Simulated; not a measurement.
# CuI (rocksalt type): optical response by level

How does CuI (rocksalt type) absorb light if electrons and holes don't interact? The runs, in order: optics with PBE on 8×8×8; optics with r2SCAN on 8×8×8; optics with LDA on 8×8×8.

Method: plane waves, PAW; no local fields, no excitons.

1 further run of the same task is left out (it didn't finish).

### Step 1. The starting structure

The structure is cubic, space group Fm-3m (No. 225). Conventional cell: a = 5.712 Å, b = 5.712 Å, c = 5.712 Å, α = 90.00°, β = 90.00°, γ = 90.00°. Cu (site symmetry m-3m) is surrounded by 6 I at 2.86 Å. I (site symmetry m-3m) has 6 Cu at 2.86 Å as nearest neighbours.

Coordinates:

```xyz
2
Lattice="0.0000 2.8561 2.8561 2.8561 0.0000 2.8561 2.8561 2.8561 0.0000" Properties=species:S:1:pos:R:3 pbc="T T T"
Cu    0.0000    0.0000    0.0000
I     2.8561    2.8561    2.8561
```

Cell and atoms come from an earlier r2SCAN relaxation. No spin polarisation is used; should the compound be magnetic, its bands and low-energy spectrum would differ. No run includes spin-orbit coupling, which matters for I.

### Step 2. Optics, PBE

input.yaml

```yaml
crystal:
  lattice:
    - [0.0, 2.8561104037, 2.8561104037]
    - [2.8561104037, 0.0, 2.8561104037]
    - [2.8561104037, 2.8561104037, 0.0]
  atoms:
    - { symbol: Cu, position: [0.0, 0.0, 0.0] }
    - { symbol: I, position: [0.5, 0.5, 0.5] }
kpoints:
  mp_grid: { grid: [8, 8, 8] }
hamiltonian:
  xc: pbe
scf:
  occupations: { method: fermi_dirac, width: 0.02 }
output:
  optics: { e_range: [0, 12], de: 0.05, sigma: 0.1, bands: auto }
```

Started as:

```console
$ dft run input.yaml --threads 4 --pin off --max-ram 3686MiB --backend cpu --events-out ev --progress --plain --runs-dir out
```

Standard output:

```text
Warning: RAYON_NUM_THREADS=4 ignored (pool sized by the plan → 4); use --threads N
Engine: dft, aarch64-unknown-linux-gnu
Pseudopotentials: kind: paw
Pseudopotential: Cu, paw, valence charge 19, recommended cutoff 420 eV (normal), Cu.paw
Pseudopotential: I, paw, valence charge 17, recommended cutoff 420 eV (normal), I.paw
Functional definition: PBE
  parameter kappa = 0.804
  parameter beta = 0.06672455060314922
  exchange = pbe_x(kappa = kappa, mu = beta*pi^2/3)
  correlation = pbe_c(beta = beta)
Crystal: 2 atoms, lattice volume = 46.597 Å³
Basis set: ecut = 420 eV, 941 PW (Γ)
Bands: 22, of which v1, the nominal top of the filled ones, is band 18 counted from 1 (17 counted from 0)
Symmetry: 48 space group operations
Space group: Fm-3m (ITA 225), of the structure as read, at distance tolerance 3.6e-5 Å
k-points: 29 of 512
Non-local potential: Cu, projectors of the file, l = 0: 3, l = 1: 2, l = 2: 3, l = 3: 1
Non-local potential: I, projectors of the file, l = 0: 2, l = 1: 2, l = 2: 2, l = 3: 2
PAW form: soft (Blöchl's): semilocal exchange-correlation on the pseudo side does not see the compensation charge
PAW one-centre angular grid: Cu, 590 points (default); XC on 64 Gauss nodes
PAW one-centre angular grid: I, 590 points (default); XC on 64 Gauss nodes
Initial density: superposition of atomic densities (neutral atoms: chi_scale 0, normalization atom), corrected by the library's trained network
Initial wavefunctions: pseudopotential atomic-orbital guess
Functional: x = pbe(κ = 0.804, μ = 0.2195149727645171), c = pbe(β = 0.06672455060314922)
SCF iter   1: F=—  HF=-14137.895720 eV  |F-HF|=—  |Δ(HF+E_count)|=         —  Δρ=1.71e-3  dr2=1.32e-3  ethr=1.77e-3  ⟨swp⟩=5.9  Hψ=3027  notcnv=0
preconditioner: auto → none  [insulator: Δε(μ)=0.134 eV  Ē_g=8.948 eV  σ=0.020 eV  W_gap=0.66  n_scr=14 (ndim 8)  ℏωp=23.1 eV  f_vac=0.023  D(μ)=0.41/eV (n_scr^D=0)  ε∞_Penn≈7.7]
SCF iter   2: F=—  HF=-14137.895124 eV  |F-HF|=—  |Δ(HF+E_count)|=   5.96e-4  Δρ=2.44e-3  dr2=1.74e-3  ethr=3.68e-6  ⟨swp⟩=2.7  Hψ=1539  notcnv=0
SCF iter   3: F=—  HF=-14137.894773 eV  |F-HF|=—  |Δ(HF+E_count)|=   3.50e-4  Δρ=7.81e-4  dr2=1.58e-4  ethr=3.68e-6  ⟨swp⟩=2.0  Hψ=1001  notcnv=0
SCF iter   4: F=—  HF=-14137.894774 eV  |F-HF|=—  |Δ(HF+E_count)|=   4.76e-7  Δρ=2.05e-4  dr2=8.41e-6  ethr=4.38e-7  ⟨swp⟩=2.0  Hψ=798  notcnv=0
SCF iter   5: F=—  HF=-14137.894789 eV  |F-HF|=—  |Δ(HF+E_count)|=   1.56e-5  Δρ=2.26e-5  dr2=1.13e-7  ethr=2.34e-8  ⟨swp⟩=2.0  Hψ=902  notcnv=0
SCF iter   6: F=—  HF=-14137.894790 eV  |F-HF|=—  |Δ(HF+E_count)|=   9.86e-7  Δρ=4.26e-6  dr2=5.46e-9  ethr=3.14e-10  ⟨swp⟩=2.0  Hψ=935  notcnv=0
SCF iter   7: F=—  HF=-14137.894790 eV  |F-HF|=—  |Δ(HF+E_count)|=   6.66e-9  Δρ=3.53e-7  dr2=3.97e-11  ethr=1.52e-11  ⟨swp⟩=2.0  Hψ=901  notcnv=0
SCF iter   8: F=-14137.894790 eV  HF=-14137.894790 eV  |F-HF|=7.28e-12  |Δ(HF+E_count)|=  4.00e-11  Δρ=1.40e-7  dr2=6.12e-12  ethr=1.00e-12  ⟨swp⟩=3.7  Hψ=1939  notcnv=0
SCF 1 converged in 8 iterations: F = -14137.894790 eV  dr2 = 6.12e-12
NSCF: frozen V_eff on 29 k-points
Optics k sum: 0 of 29 k-points
[...]
WARN: output.optics: on 3 of the rows wanted, those up to 42.456 eV, the energy-loss function is not bounded in the bands left out, and is left empty along some axis. In full: what the bands over the 77 summed would add to eps1, eps2 and the energy-loss function is held between a lower and an upper bound (5 Lanczos steps). eps1, eps2 and their loss function (loss_summed_bands) are given on every row as the summed bands alone make them. Along an axis, on a row where the two bounds hold the loss function to about 1 % of the greater of itself and 0.5 % of |1/eps|, its cell (loss_completed) is given, with the completed eps1 and eps2 that it is formed of (a cell that is left empty reads nan in the table and null in the record). The two bounds hold it so along every axis on 237 of the 240 rows up to 12.000 eV; on the other 3, the lowest at 0.650 eV, those cells are left empty along some axis; the steps ended with no row wanted left that a further step could bound, as where the summed bands' own error is too great, or, of a sum inside the cells of its k-points, where these part, or are assumed to part, too far in what the bands left out add (a denser output.optics.nscf_kmesh narrows that). The run works to bound the rows up to 42.456 eV and no higher ones: a peak of the loss function over that energy may be left empty with no warning. To have the run work for it, set output.optics.bands.spectra_wanted_up_to to a higher energy. perfect_screening_sum, loss_f_sum_n_eff and, beside carriers, perfect_screening_limit are those of loss_summed_bands: over the bounded function the two sums would run over rows that are not all bounded, and lack what the bands left out lay past the top of the energy grid. Bounded is said of the bands left out alone, which are those that the basis at basis.ecutwfc holds: it says nothing of that cutoff, of the k-point mesh, of what the sum inside its cells errs by (eps2_relative_error), of the factors of all_electron_strengths, nor of how far the SCF is converged. The bands left out are taken at the k-points, and what their mean over the points' cells stands off that by is in neither bound: the run's estimate of it, which the test of a row counts in, is 0.00 % of |eps| at the most among the values given; where the mean stood off by over 0.5 % the points' spread read 0.1 to 3 times that
SCF converged after 8 iterations
Free energy (F): -14137.894790 eV
Harris-Foulkes:  -14137.894790 eV  (|F-HF|=7.28e-12)
Internal energy: -14137.894234 eV  (E = F + TS)
E sigma→0 (E₀):  -14137.894512 eV
Entropy (-TS):   -0.000557 eV (-0.278 meV/atom)
Fermi energy:    10.769088 eV
--- Per-component energies (eV) ---
  E_band       = -773.042343
  E_kinetic    = 489.816972
  E_local      = -6740.129476  (includes V_loc(G=0)·N_el)
  E_nonlocal   = 316.252970
  E_hartree    = 3149.275097
  E_xc         = -215.125908
  E_vxc        = -240.893230  (∫ρ·V_xc dr)
  E_paw        = -6494.419452  (= ΣΔE_a)
  E_vpaw       = -896.639857  (= ΣTr[D̂ρ^β])
  E_aug_tail   = 0.000289  (compensation charges beyond the density's cutoff)
  E_ewald      = -4643.564726
  E_smearing   = -0.000557  (= −TS)
  E_closure    = 0.000000  (closes the sum)
  Σ components = -14137.894790   (vs F -14137.894790, Δ=0.00e0)
--- Band table (eV; the first three rows and the last of 29) ---
  k-point 0: bands = ["-100.7143", "-58.1346", "-58.1346", "-58.1346", "-34.9420", "-34.9420", "-34.9420", "-34.9419", "-34.9419", "-3.5867", "8.7768", "8.7768", "8.7959", "8.7959", "8.7959", "8.9271", "8.9271", "8.9271", "11.6467", "18.1533", "18.1533", "18.1533"]
  k-point 1: bands = ["-100.7142", "-58.1346", "-58.1346", "-58.1346", "-34.9419", "-34.9419", "-34.9419", "-34.9417", "-34.9417", "-3.4694", "7.6922", "8.2026", "8.2026", "8.8252", "8.8252", "8.9629", "9.5283", "9.5283", "12.6422", "17.1711", "17.8169", "17.8169"]
  k-point 2: bands = ["-100.7142", "-58.1346", "-58.1346", "-58.1346", "-34.9420", "-34.9420", "-34.9417", "-34.9413", "-34.9413", "-3.1575", "6.0469", "7.6739", "7.6739", "8.9041", "8.9041", "9.0120", "10.1296", "10.1296", "13.6916", "16.4612", "16.5215", "16.5215"]
  k-point 28: bands = ["-100.7141", "-58.1347", "-58.1347", "-58.1346", "-34.9421", "-34.9414", "-34.9413", "-34.9413", "-34.9403", "-2.3519", "5.9862", "5.9862", "6.2416", "9.0537", "9.0537", "9.0999", "9.1018", "9.1610", "13.3514", "16.0438", "17.5620", "17.5620"]
```

Wall time 2.1 min (4 threads of Arm Neoverse N1, shared host); peak memory 0.73 GiB.

optics.tsv begins:

```
# eps2_relative_error = 0.0004
# drude_weight_relative_error = 0.0068
# drude_damping_ev = 0e0
# drude_plasma_energy_squared_ev2(xx yy zz xy xz yz) = 4.609297 4.609297 4.609297 -0.000000 0.000000 -0.000000
# drude_plasma_energy_ev(xx yy zz) = 2.146927 2.146927 2.146927
# f_sum_n_eff(xx yy zz) = 26.033052 26.033052 26.033052 of n_electrons = 36.000000
# n_bands = 77
# n_bands_set_by = photon_energy
# valid_up_to_ev = 52.340068
```

The dielectric function from optics.tsv (isotropic), one row in 8 (narrow peaks fall between the rows):

```
E (eV)  ε₂ xx     ε₁ xx
  0.05  13.30  -1818.00
  0.45   0.10    -12.83
  0.85   0.01      4.84
  1.25   0.04      9.65
  1.65   1.56     12.97
  2.05   4.02     14.54
  2.45   7.10     15.77
  2.85  12.87     15.42
  3.25  18.24     11.40
  3.65  16.47     -2.00
  4.05   9.93     -1.00
  4.45   7.95     -0.38
  4.85   7.31      0.18
  5.25   6.28      0.40
  5.65   6.12      0.73
  6.05   5.89      1.25
  6.45   7.79      0.80
  6.85   5.78     -1.91
  7.25   4.19     -0.73
  7.65   4.15      0.23
  8.05   5.36      0.35
  8.45   5.81     -0.46
  8.85   5.22     -1.83
  9.25   4.25     -2.48
  9.65   2.90     -2.43
 10.05   2.36     -1.77
 10.45   2.22     -1.65
 10.85   1.93     -1.42
 11.25   1.71     -1.40
 11.65   1.50     -1.16
```

Tallest peaks of ε₂: 15.6 at 0.10 eV, 22.1 at 3.45 eV, 7.9 at 6.50 eV. The bands are partly filled, so the low end hangs on the mesh and the damping.

### Step 3. Optics, r2SCAN

input.yaml, as its differences from that of step 2:

```diff
@@ -11,3 +11,3 @@
 hamiltonian:
-  xc: pbe
+  xc: r2scan
 scf:
@@ -16 +16,5 @@
   optics: { e_range: [0, 12], de: 0.05, sigma: 0.1, bands: auto }
+  write_density: true
+  write_potential: true
+  elf: true
+  volumetric_format: npy
```

Started as:

```console
$ dft run input.yaml --threads 4 --pin off --max-ram 3686MiB --backend cpu --events-out ev --progress --plain --runs-dir out
```

Standard output:

```text
Warning: RAYON_NUM_THREADS=4 ignored (pool sized by the plan → 4); use --threads N
Engine: dft, aarch64-unknown-linux-gnu
Pseudopotentials: kind: paw
Pseudopotential: Cu, paw, valence charge 19, recommended cutoff 500 eV (meta_gga), Cu.paw
Pseudopotential: I, paw, valence charge 17, recommended cutoff 500 eV (meta_gga), I.paw
Functional definition: r2SCAN
  parameter k0 = 0.174
  parameter k1 = 0.065
  parameter a1 = 4.9479
  exchange = r2scan_x(k0 = k0, k1 = k1, a1 = a1)
  correlation = r2scan_c
Crystal: 2 atoms, lattice volume = 46.597 Å³
Basis set: ecut = 500 eV, 1243 PW (Γ), exchange–correlation on 120×120×120 points (64 copies of the dense FFT grid, shifted against one another)
Bands: 22, of which v1, the nominal top of the filled ones, is band 18 counted from 1 (17 counted from 0)
Symmetry: 48 space group operations
Space group: Fm-3m (ITA 225), of the structure as read, at distance tolerance 3.6e-5 Å
k-points: 29 of 512
Non-local potential: Cu, projectors of the file, l = 0: 3, l = 1: 2, l = 2: 3, l = 3: 1
Non-local potential: I, projectors of the file, l = 0: 2, l = 1: 2, l = 2: 2, l = 3: 2
PAW form: soft (Blöchl's): semilocal exchange-correlation on the pseudo side does not see the compensation charge
PAW frozen core: Cu, regenerated for the run's functional (the file was generated under x = pbe(κ = 0.804, μ = 0.2195149727645171), c = pbe(β = 0.06672455060314922))
PAW frozen core: I, regenerated for the run's functional (the file was generated under x = pbe(κ = 0.804, μ = 0.2195149727645171), c = pbe(β = 0.06672455060314922))
PAW one-centre angular grid: Cu, 590 points (default); XC on 160 Gauss nodes
PAW one-centre angular grid: I, 590 points (default); XC on 160 Gauss nodes
Initial density: superposition of atomic densities (neutral atoms: chi_scale 0, normalization atom), corrected by the library's trained network
Initial wavefunctions: pseudopotential atomic-orbital guess
Functional: x = r2scan, c = r2scan; τ floored in thin density (d = 2e-4 eV/Å³)
SCF iter   1: F=—  HF=-14159.223182 eV  |F-HF|=—  |Δ(HF+E_count)|=         —  Δρ=2.83e-2  dr2=2.18e-1  dr2_τ=4.94e-4  ethr=1.77e-3  ⟨swp⟩=6.0  Hψ=3067  notcnv=0
preconditioner: auto → none  [insulator: Δε(μ)=0.080 eV  Ē_g=9.700 eV  σ=0.020 eV  W_gap=0.73  n_scr=14 (ndim 8)  ℏωp=23.1 eV  f_vac=0.026  D(μ)=0.20/eV (n_scr^D=0)  ε∞_Penn≈6.7]
SCF iter   2: F=—  HF=-14159.270527 eV  |F-HF|=—  |Δ(HF+E_count)|=   4.73e-2  Δρ=3.14e-2  dr2=2.95e-1  dr2_τ=1.83e-3  ethr=6.05e-4  ⟨swp⟩=3.0  Hψ=1600  notcnv=0
SCF iter   3: F=—  HF=-14159.191978 eV  |F-HF|=—  |Δ(HF+E_count)|=   7.85e-2  Δρ=1.97e-3  dr2=1.75e-3  dr2_τ=4.56e-5  ethr=6.05e-4  ⟨swp⟩=2.0  Hψ=1123  notcnv=0
SCF iter   4: F=—  HF=-14159.191970 eV  |F-HF|=—  |Δ(HF+E_count)|=   7.20e-6  Δρ=1.86e-3  dr2=1.12e-3  dr2_τ=6.04e-6  ethr=4.87e-6  ⟨swp⟩=2.3  Hψ=1141  notcnv=0
SCF iter   5: F=—  HF=-14159.191753 eV  |F-HF|=—  |Δ(HF+E_count)|=   2.17e-4  Δρ=4.09e-4  dr2=6.51e-5  dr2_τ=2.29e-7  ethr=3.12e-6  ⟨swp⟩=2.0  Hψ=799  notcnv=0
SCF iter   6: F=—  HF=-14159.191744 eV  |F-HF|=—  |Δ(HF+E_count)|=   9.14e-6  Δρ=6.06e-5  dr2=1.43e-6  dr2_τ=1.15e-8  ethr=1.81e-7  ⟨swp⟩=2.0  Hψ=796  notcnv=0
SCF iter   7: F=—  HF=-14159.191736 eV  |F-HF|=—  |Δ(HF+E_count)|=   8.10e-6  Δρ=7.63e-6  dr2=1.49e-8  dr2_τ=1.56e-10  ethr=3.97e-9  ⟨swp⟩=2.3  Hψ=988  notcnv=0
SCF iter   8: F=—  HF=-14159.191736 eV  |F-HF|=—  |Δ(HF+E_count)|=   1.22e-9  Δρ=1.42e-6  dr2=5.53e-10  dr2_τ=1.30e-11  ethr=4.13e-11  ⟨swp⟩=2.0  Hψ=1072  notcnv=0
SCF iter   9: F=—  HF=-14159.191736 eV  |F-HF|=—  |Δ(HF+E_count)|=  1.58e-10  Δρ=2.03e-7  dr2=1.24e-11  dr2_τ=3.45e-13  ethr=1.54e-12  ⟨swp⟩=2.0  Hψ=925  notcnv=0
SCF iter  10: F=-14159.191736 eV  HF=-14159.191736 eV  |F-HF|=7.28e-12  |Δ(HF+E_count)|=  7.28e-12  Δρ=4.93e-8  dr2=8.75e-13  dr2_τ=8.39e-15  ethr=1.00e-12  ⟨swp⟩=4.0  Hψ=2096  notcnv=0
SCF 1 converged in 10 iterations: F = -14159.191736 eV  dr2 = 8.75e-13
NSCF: frozen V_eff on 29 k-points
Optics k sum: 0 of 29 k-points
[...]
WARN: output.optics: on 6 of the rows wanted, those up to 42.456 eV, the energy-loss function is not bounded in the bands left out, and is left empty along some axis. In full: what the bands over the 77 summed would add to eps1, eps2 and the energy-loss function is held between a lower and an upper bound (6 Lanczos steps). eps1, eps2 and their loss function (loss_summed_bands) are given on every row as the summed bands alone make them. Along an axis, on a row where the two bounds hold the loss function to about 1 % of the greater of itself and 0.5 % of |1/eps|, its cell (loss_completed) is given, with the completed eps1 and eps2 that it is formed of (a cell that is left empty reads nan in the table and null in the record). The two bounds hold it so along every axis on 234 of the 240 rows up to 12.000 eV; on the other 6, the lowest at 0.050 eV, those cells are left empty along some axis; the steps ended with no row wanted left that a further step could bound, as where the summed bands' own error is too great, or, of a sum inside the cells of its k-points, where these part, or are assumed to part, too far in what the bands left out add (a denser output.optics.nscf_kmesh narrows that). The run works to bound the rows up to 42.456 eV and no higher ones: a peak of the loss function over that energy may be left empty with no warning. To have the run work for it, set output.optics.bands.spectra_wanted_up_to to a higher energy. perfect_screening_sum, loss_f_sum_n_eff and, beside carriers, perfect_screening_limit are those of loss_summed_bands: over the bounded function the two sums would run over rows that are not all bounded, and lack what the bands left out lay past the top of the energy grid. Bounded is said of the bands left out alone, which are those that the basis at basis.ecutwfc holds: it says nothing of that cutoff, of the k-point mesh, of what the sum inside its cells errs by (eps2_relative_error), of the factors of all_electron_strengths, nor of how far the SCF is converged. The bands left out are taken at the k-points, and what their mean over the points' cells stands off that by is in neither bound: the run's estimate of it, which the test of a row counts in, is 0.00 % of |eps| at the most among the values given; where the mean stood off by over 0.5 % the points' spread read 0.1 to 3 times that
SCF converged after 10 iterations
Free energy (F): -14159.191736 eV
Harris-Foulkes:  -14159.191736 eV  (|F-HF|=7.28e-12)
Internal energy: -14159.191179 eV  (E = F + TS)
E sigma→0 (E₀):  -14159.191458 eV
Entropy (-TS):   -0.000557 eV (-0.278 meV/atom)
Fermi energy:    10.601988 eV
--- Per-component energies (eV) ---
  E_band       = -810.392053
  E_kinetic    = 489.768221
  E_local      = -6756.770087  (includes V_loc(G=0)·N_el)
  E_nonlocal   = 324.756415
  E_hartree    = 3163.389233
  E_xc         = -201.787431
  E_vxc        = -259.166704  (∫ρ·V_xc dr)
  E_paw        = -6534.754881  (= ΣΔE_a)
  E_vpaw       = -951.914857  (= ΣTr[D̂ρ^β])
  E_aug_tail   = 0.000132  (compensation charges beyond the density's cutoff)
  E_vtau       = 16.156271  (kinetic-family band-sum trace: ∫τ·v_τ [+ j·A + Jᵃ·Aᵃ] dr)
  E_ewald      = -4643.564726
  E_core_change = -0.228055  (= ΣΔE_core)
  E_smearing   = -0.000557  (= −TS)
  E_closure    = 0.000000  (closes the sum)
  Σ components = -14159.191736   (vs F -14159.191736, Δ=0.00e0)
--- Band table (eV; the first three rows and the last of 29) ---
  k-point 0: bands = ["-104.5762", "-60.4586", "-60.4586", "-60.4586", "-36.0646", "-36.0646", "-36.0612", "-36.0612", "-36.0612", "-4.2487", "8.6091", "8.6091", "8.6091", "8.6321", "8.6321", "8.6652", "8.6652", "8.6652", "12.1434", "18.3754", "18.3754", "18.3754"]
  k-point 1: bands = ["-104.5761", "-60.4586", "-60.4586", "-60.4586", "-36.0646", "-36.0646", "-36.0611", "-36.0610", "-36.0610", "-4.1266", "7.4436", "7.9482", "7.9482", "8.6924", "8.6924", "8.8304", "9.3211", "9.3211", "13.0701", "17.4341", "18.1126", "18.1126"]
  k-point 2: bands = ["-104.5761", "-60.4587", "-60.4586", "-60.4586", "-36.0646", "-36.0646", "-36.0609", "-36.0606", "-36.0606", "-3.8023", "5.7729", "7.3942", "7.3942", "8.7702", "8.7702", "8.8892", "9.9462", "9.9462", "14.0828", "16.7940", "16.7991", "16.7991"]
  k-point 28: bands = ["-104.5761", "-60.4587", "-60.4587", "-60.4587", "-36.0649", "-36.0640", "-36.0604", "-36.0604", "-36.0592", "-2.9614", "5.6459", "5.6459", "5.9532", "8.9141", "8.9141", "8.9622", "9.0005", "9.0300", "13.5032", "16.4173", "17.8231", "17.8231"]
```

It took 2.3 min on 4 threads of Arm Neoverse N1, shared host; peak memory 0.86 GiB.

From the head of optics.tsv:

```
# eps2_relative_error = 0.0003
# drude_weight_relative_error = 0.0051
# drude_damping_ev = 0e0
# drude_plasma_energy_squared_ev2(xx yy zz xy xz yz) = 0.700803 0.700803 0.700803 -0.000000 -0.000000 -0.000000
# drude_plasma_energy_ev(xx yy zz) = 0.837140 0.837140 0.837140
# f_sum_n_eff(xx yy zz) = 27.037809 27.037809 27.037809 of n_electrons = 36.000000
# n_bands = 77
# n_bands_set_by = photon_energy
# valid_up_to_ev = 54.280942
```

The dielectric function from optics.tsv (isotropic), one row in 15 (narrow peaks fall between the rows):

```tsv
E (eV)	ε₂ xx	ε₁ xx
0.05	2.53	-268.66
0.80	0.00	8.29
1.55	0.25	10.69
2.30	2.82	12.93
3.05	7.74	13.77
3.80	17.81	7.77
4.55	8.80	0.28
5.30	6.98	0.93
6.05	5.87	1.29
6.80	6.14	1.74
7.55	5.12	-1.42
8.30	4.40	1.23
9.05	5.88	-0.73
9.80	4.10	-2.10
10.55	2.39	-1.72
11.30	2.00	-1.39
```

Tallest peaks of ε₂: 17.8 at 3.85 eV, 7.8 at 4.85 eV, 7.7 at 7.05 eV.

[end of part 1 of 2]
